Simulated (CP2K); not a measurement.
**GFN1-xTB run of C3H5ClOSi (SMILES C=CC(=O)[SiH2]Cl)**

Aim: the energy difference between two shapes of C3H5ClOSi at GFN1-xTB, from 2 runs. 

The results are computed with CP2K 2026.2.

3 further runs of the same task are left out: 1 that didn't finish, 2 set aside as unsound or not needed.

## (1) The structure to begin with

C3H5ClOSi has 11 atoms, charge 0, and is taken as a singlet. SMILES: `C=CC(=O)[SiH2]Cl`. Geometry: relaxed at GFN2-xTB. This is one conformer, not always the lowest.

Bond lengths: C1–C2 1.328 Å, C2–C3 1.479 Å, C3–O4 1.215 Å, C3–Si5 1.931 Å, Si5–Cl6 2.018 Å, C1–H7 1.077 Å, C1–H8 1.079 Å, C2–H9 1.081 Å, Si5–H10 1.454 Å, Si5–H11 1.462 Å. Some angles: C1–C2–C3 121.7°, C2–C3–O4 122.1°, C2–C3–Si5 117.9°, O4–C3–Si5 120.0°, C3–Si5–Cl6 107.9°, C1–C2–H9 122.0°, C3–C2–H9 116.3°, C2–C1–H7 122.8°, C2–C1–H8 119.9°, C3–Si5–H10 108.8°.

## (2) The energy at GFN1-xTB

job.inp reads:

```
&global
   project_name job
   run_type ENERGY
   print_level MEDIUM
&end

&force_eval
   method QUICKSTEP
   &dft
      charge 0
      multiplicity 1
      &qs
         method XTB
         eps_default 1.0E-10
         &xtb
            gfn_type 1
            check_atomic_charges F
         &end
      &end
      &poisson
         periodic NONE
         poisson_solver ANALYTIC
      &end
      # SCF settings
      &scf
         scf_guess ATOMIC
         eps_scf 1.0E-06
         max_scf 100
         added_mos 2
         &diagonalization
            algorithm STANDARD
         &end
         &mixing
            method BROYDEN_MIXING
            alpha 0.2
            nbuffer 8
         &end
      &end
      # extra output
      &print
         &moments
            periodic F
            reference COM
            max_moment 1
         &end
         &mo ON
            energies T
            occupation_numbers T
            ndigits 6
            &each
               qs_scf 0
            &end
            add_last NUMERIC
         &end
         &hirshfeld OFF
         &end
      &end
   &end
   &subsys
      &cell
         abc [angstrom] 13.2 10.8 11.6
         periodic NONE
      &end
      &coord
         C     -2.085390     0.036430     0.742140
         C     -0.763780     0.125260     0.649100
         C     -0.033820    -0.366500    -0.539020
         O     -0.592130    -0.961640    -1.439590
         Si     1.870040    -0.053420    -0.624770
         Cl     2.205720     1.872790    -0.127340
         H     -2.636220     0.397380     1.594410
         H     -2.651550    -0.409730    -0.060530
         H     -0.164020     0.574530     1.428260
         H      2.325000    -0.304520    -1.983240
         H      2.526140    -0.910580     0.360560
      &end
      &topology
         &center_coordinates
         &end
      &end
   &end
&end
```

Started as:

```bash
OMP_NUM_THREADS=1 cp2k.psmp -i job.inp > job.out 2>&1
```

The log of the run:

```text
CP2K| version string:                                       CP2K version 2026.2
[...]
 GLOBAL| Method name                                                        CP2K
[...]
 GLOBAL| Run type                                                         ENERGY
[...]
                             - Atoms:                                         11
[...]
                             - Spherical basis functions:                     44
[...]
 Number of electrons:                                                         34
[...]
     1 NoMix/Diag. 0.20E+00    0.0     1.63069644       -19.6757241542 -1.97E+01
[...]
    72 Broy./Diag. 0.20E+00    0.0     0.00000065       -19.8579293404  9.02E-07
  *** SCF run converged in    72 steps ***
[...]
 TB_DIPOLE| Moment [Debye]          0.99396824       1.32609410       2.24593745
 TB_DIPOLE| Derivative [a.u.]       0.00000000       0.00000000       0.00000000
[...]
 ENERGY| Total FORCE_EVAL ( QS ) energy [hartree]            -19.857929340415357
[...]
```

Wall time 1.1 s (1 thread of AMD EPYC 7B13 (Zen 3), shared host); peak memory 0.2 GiB.

## (3) The distorted shape

gas.inp reads:

```
&GLOBAL
  PROJECT gas
  RUN_TYPE ENERGY
  PRINT_LEVEL MEDIUM
&END

&FORCE_EVAL
  METHOD Quickstep
  &DFT
    &QS
      METHOD XTB
      EPS_DEFAULT 1.0E-10
      &XTB
        GFN_TYPE 1
        CHECK_ATOMIC_CHARGES F
      &END
    &END
    &POISSON
      PERIODIC NONE
      POISSON_SOLVER ANALYTIC
    &END
    &SCF
      SCF_GUESS ATOMIC
      EPS_SCF 1.0E-06
      MAX_SCF 100
      ADDED_MOS 2
      &DIAGONALIZATION
        ALGORITHM STANDARD
      &END
      &MIXING
        METHOD BROYDEN_MIXING
        ALPHA 0.2
        NBUFFER 8
      &END
    &END
    &PRINT
      &MOMENTS
        PERIODIC F
        REFERENCE COM
        MAX_MOMENT 1
      &END
      &MO ON
        ENERGIES T
        OCCUPATION_NUMBERS T
        NDIGITS 6
        &EACH
          QS_SCF 0
        &END
        ADD_LAST NUMERIC
      &END
      &HIRSHFELD OFF
      &END
    &END
  &END
  &SUBSYS
    &CELL
      ABC 13.3 10.9 11.6
      PERIODIC NONE
    &END
    &COORD
      C     -2.096310     0.160031     0.712978
      C     -0.737525     0.119306     0.644965
      C      0.009852    -0.344511    -0.560938
      O     -0.608949    -1.045958    -1.410292
      Si     1.861614    -0.137907    -0.649088
      Cl     2.210246     1.807638    -0.166884
      H     -2.653260     0.321328     1.577973
      H     -2.714843    -0.396457     0.009446
      H     -0.133247     0.677302     1.389324
      H      2.375811    -0.388631    -1.991830
      H      2.578820    -0.909525     0.428864
    &END
    &TOPOLOGY
      &CENTER_COORDINATES
      &END
    &END
  &END
&END
```

Started as:

```bash
OMP_NUM_THREADS=1 cp2k.psmp -i gas.inp -o gas.out
```

The log of the run:

```text
CP2K| version string:                                       CP2K version 2026.2
[...]
 GLOBAL| Method name                                                        CP2K
[...]
 GLOBAL| Run type                                                         ENERGY
[...]
                             - Atoms:                                         11
[...]
                             - Spherical basis functions:                     44
[...]
 Number of electrons:                                                         34
[...]
     1 NoMix/Diag. 0.20E+00    0.0     1.63302086       -19.6365146308 -1.96E+01
[...]
    47 Broy./Diag. 0.20E+00    0.0     0.00000085       -19.8442313810 -6.60E-07
  *** SCF run converged in    47 steps ***
[...]
 TB_DIPOLE| Moment [Debye]          0.94389932       1.35119550       2.19396766
 TB_DIPOLE| Derivative [a.u.]       0.00000000       0.00000000       0.00000000
[...]
 ENERGY| Total FORCE_EVAL ( QS ) energy [hartree]            -19.844231380994803
[...]
```

Run time: 1.1 s. Hardware: 1 thread of AMD EPYC 7B13 (Zen 3), shared host; peak memory 0.19 GiB.

## (4) Results

Level: GFN1-xTB.

| quantity | value |
| --- | --- |
| first shape: total energy | -19.85793 Eh |
| first shape: dipole moment (from atomic charges alone) | 2.79 D |
| first shape: HOMO energy | -10.96 eV |
| first shape: LUMO energy | -8.86 eV |
| first shape: HOMO–LUMO gap | 2.09 eV |
| first shape: dispersion energy | -12.14 kJ/mol |
| distorted shape: total energy | -19.84423 Eh |
| distorted shape: dipole moment (from atomic charges alone) | 2.74 D |
| distorted shape: HOMO energy | -11.27 eV |
| distorted shape: LUMO energy | -9.28 eV |
| distorted shape: HOMO–LUMO gap | 1.99 eV |
| distorted shape: dispersion energy | -12.12 kJ/mol |
| energy change with the atoms displaced | 0.373 eV |

In words: With the atoms displaced the energy rises by 0.37 eV (36.0 kJ/mol). The first shape isn't relaxed at this level, so the change isn't measured from a minimum. The dipole (first shape) comes from point charges on the atoms alone, without atomic dipoles, so it is partial. The dipole (distorted shape) comes from point charges on the atoms alone, without atomic dipoles, so it is partial.
